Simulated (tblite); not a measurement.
# IPEA1-xTB run of C2H5FSi (SMILES CC[Si]F)

What is the energy change on altering one bond length of C2H5FSi at IPEA1-xTB? 

Program for the calculation: tblite 0.8.0.

19 further runs of the same task are left out: 19 set aside as unsound or not needed.

### Step 1. The system as given

C2H5FSi: 9 atoms, total charge 0, spin state singlet. As SMILES, `CC[Si]F`. Geometry: relaxed at PBE0-D4/def2-TZVP. This is one conformer, not always the lowest.

Bond lengths: C1–C2 1.523 Å, C2–Si3 1.891 Å, Si3–F4 1.621 Å, C1–H5 1.091 Å, C1–H6 1.093 Å, C1–H7 1.093 Å, C2–H8 1.106 Å, C2–H9 1.099 Å. Some angles: C1–C2–Si3 119.6°, C2–Si3–F4 100.1°, C1–C2–H8 110.7°, C1–C2–H9 112.0°, Si3–C2–H8 102.3°, Si3–C2–H9 107.2°, C2–C1–H5 111.2°, C2–C1–H6 111.9°, C2–C1–H7 111.2°, H8–C2–H9 103.6°.

### Step 2. Energy and forces at IPEA1-xTB

File calc.py:

```python
import json
import numpy as np
from ase import Atom, Atoms
from tblite.ase import TBLite
from ase.units import Debye

system = Atoms([
    Atom("C", (-0.384800, 0.808200, -0.298200)),
    Atom("C", (0.090700, -0.249100, 0.690200)),
    Atom("Si", (1.193500, -1.662100, 0.086400)),
    Atom("F", (0.886100, -1.602100, -1.503600)),
    Atom("H", (-0.878900, 0.351500, -1.157400)),
    Atom("H", (-1.087300, 1.508200, 0.161100)),
    Atom("H", (0.453300, 1.392500, -0.685300)),
    Atom("H", (-0.769100, -0.791300, 1.126000)),
    Atom("H", (0.585000, 0.197700, 1.563800)),
])
start = system.get_positions()

system.calc = TBLite(
    method="IPEA1-xTB",
    multiplicity=1,
    accuracy=0.1,
    spin_polarization=1.0,
)
print(f"Energy: {system.get_potential_energy():.6f} eV")
print(f"Dipole: {np.linalg.norm(system.get_dipole_moment()) / Debye:.4f} D")
for a, q in zip(system, system.get_charges()):
    print(f"{a.symbol}{a.index + 1} {q:+.4f}")
print("Forces (eV/angstrom):")
for a, F in zip(system, system.get_forces()):
    print(f"{a.symbol:<2} {F[0]:11.6f} {F[1]:11.6f} {F[2]:11.6f}")
json.dump(dict(energy=system.get_potential_energy(), forces=system.get_forces().tolist(), dipole=system.get_dipole_moment().tolist(), charges=system.get_charges().tolist(),
               symbols=system.get_chemical_symbols(), start=start.tolist(), final=system.positions.tolist()), open("results.json", "w"))
```

Started as:

```
python calc.py
```

The log of the run:

```text
------------------------------------------------------------
  cycle        total energy    energy error   density error
------------------------------------------------------------
      1     -14.82338553207  -1.4980277E+01   3.5971453E-01
      2     -14.90947475160  -8.6089220E-02   1.8414841E-01
      3     -14.87750920463   3.1965547E-02   1.2352577E-01
      4     -14.93513094571  -5.7621741E-02   2.3009847E-02
      5     -14.94028189136  -5.1509456E-03   5.4845374E-03
      6     -14.94038630690  -1.0441555E-04   2.1010931E-03
      7     -14.94039404253  -7.7356296E-06   5.9409060E-04
      8     -14.94039573249  -1.6899618E-06   9.7841155E-05
      9     -14.94039574727  -1.4774177E-08   4.4243759E-05
     10     -14.94039575266  -5.3877649E-09   7.8598554E-06
     11     -14.94039575290  -2.4756908E-10   2.2689656E-06
     12     -14.94039575293  -2.4343194E-11   1.1655709E-07
------------------------------------------------------------

 total:                                   0.015 sec
Energy: -406.548876 eV
Dipole: 1.9525 D
C1 -0.0555
C2 -0.1023
Si3 +0.3111
F4 -0.2347
H5 +0.0218
H6 +0.0214
H7 +0.0198
H8 +0.0132
H9 +0.0051
Forces (eV/angstrom):
C    -0.095384    0.361696   -0.201185
C     0.445938   -0.819651    0.422163
Si   -0.045519   -0.063715   -1.382903
F     0.276341   -0.172992    0.894973
H    -0.064174   -0.050974    0.012504
H    -0.052431   -0.020887    0.070329
H     0.071177   -0.023899    0.030645
H    -0.296167    0.330129    0.036241
H    -0.239781    0.460293    0.117234
```

It took 0.33 s on 1 thread of Intel Xeon at 2.70GHz, shared host.

### Step 3. The distorted shape, same level

File input.xyz:

```xyz
9

C      0.303011     1.241942    -0.646825
C      0.778511     0.184642     0.341575
Si     1.881311    -1.228358    -0.262225
F      1.573911    -1.168358    -1.852225
H     -0.191089     0.785242    -1.506025
H     -0.399489     1.941942    -0.187525
H      1.141111     1.826242    -1.033925
H     -0.769100    -0.791300     1.126000
H      1.272811     0.631442     1.215175
```

File script.py:

```python
# IPEA1-xTB energy and gradient
import json
import numpy as np
from tblite.interface import Calculator
from tblite.interface import symbols_to_numbers

symbols = list(map(str, np.loadtxt("input.xyz", skiprows=2, usecols=0, dtype=str, ndmin=1)))
numbers = np.array(symbols_to_numbers(symbols))
positions = np.loadtxt("input.xyz", skiprows=2, usecols=(1, 2, 3), ndmin=2) / 0.529177210903

tb = Calculator("IPEA1-xTB", numbers, positions, charge=0, uhf=0)
tb.set("verbosity", 0)
tb.set("accuracy", 0.1)
tb.add("spin-polarization", 1.0)
res = tb.singlepoint()

print(f"Energy: {res.get('energy'):.8f} Eh")
eps = np.atleast_2d(res.get("orbital-energies")) * 27.211386
occ = np.atleast_2d(res.get("orbital-occupations"))
filled = occ.sum(axis=0) if eps.shape[0] == 1 else occ[0]
homo = np.nonzero(filled > 0.5)[0].max()
print("  MO   occupation   energy/eV")
for i in range(max(0, homo - 4), min(eps.shape[1], homo + 5)):
    print(f"{i + 1:4d} {filled[i]:10.4f} {eps[0, i]:12.4f}")
mu = res.get("dipole") * 2.541746
print(f"Dipole moment: {np.linalg.norm(mu):.4f} D, components " + " ".join(f"{c:.4f}" for c in mu))
q = res.get("charges")
g = res.get("gradient")
print("atom     charge      dE/dx        dE/dy        dE/dz   (Eh/bohr)")
for i, s in enumerate(symbols):
    print(f"{s:<2}{i + 1:<3} {q[i]:9.4f} {g[i, 0]:12.7f} {g[i, 1]:12.7f} {g[i, 2]:12.7f}")
print(f"gradient norm {np.linalg.norm(g):.6f} Eh/bohr")
out = {k: np.asarray(res.get(k)).tolist() for k in ("energy", "gradient", "charges", "dipole", "orbital-energies", "orbital-occupations")}
out.update(symbols=symbols, positions=(positions * 0.529177210903).tolist())
json.dump(out, open("results.json", "w"))
```

Started as:

```
python script.py
```

The log of the run:

```text
Energy: -14.79590445 Eh
  MO   occupation   energy/eV
   8     1.0000     -14.2584
   9     1.0000     -13.6984
  10     1.0000     -12.7779
  11     1.0000     -11.4762
  12     1.0000     -10.1881
  13     0.0000      -7.8496
  14     0.0000      -6.3688
  15     0.0000      -5.0101
  16     0.0000      -4.7681
Dipole moment: 1.8711 D, components 0.7747 1.4875 0.8294
atom     charge      dE/dx        dE/dy        dE/dz   (Eh/bohr)
C 1     -0.0524    0.0122421    0.0083591   -0.0099330
C 2     -0.0559    0.0151020    0.0287773   -0.0091807
Si3      0.3136    0.0212002   -0.0055842    0.0177518
F 4     -0.2350   -0.0047364    0.0037370   -0.0193758
H 5      0.0169    0.0005727    0.0008114   -0.0003386
H 6      0.0164   -0.0006460    0.0001426   -0.0007994
H 7      0.0411   -0.0039562    0.0018125   -0.0030817
H 8     -0.0455   -0.0592655   -0.0366939    0.0296914
H 9      0.0008    0.0194871   -0.0013616   -0.0047340
gradient norm 0.094029 Eh/bohr
```

Wall time 0.25 s (1 thread of Intel Xeon at 2.70GHz, shared host).

### Step 4. Results

Level: IPEA1-xTB.

| quantity | value |
| --- | --- |
| first shape: total energy | -14.94040 Eh |
| first shape: dipole moment | 1.95 D |
| first shape: largest force on an atom | 1.385 eV/Å |
| distorted shape: total energy | -14.79590 Eh |
| distorted shape: dipole moment | 1.87 D |
| distorted shape: HOMO energy | -10.19 eV |
| distorted shape: LUMO energy | -7.85 eV |
| distorted shape: HOMO–LUMO gap | 2.34 eV |
| distorted shape: largest force on an atom | 3.896 eV/Å |
| energy change with the C2–H8 bond stretched from 1.106 to 1.991 Å | 3.932 eV |

What this shows: With the C2–H8 bond stretched from 1.106 to 1.991 Å the energy rises by 3.93 eV (91 kcal/mol). The first shape isn't relaxed at this level, so the change isn't measured from a minimum. The largest force (first shape) is 1.39 eV/Å: the shape isn't a stationary point for this species at this level. Mulliken charges (first shape) run from -0.23 on F4 to +0.31 on Si3.
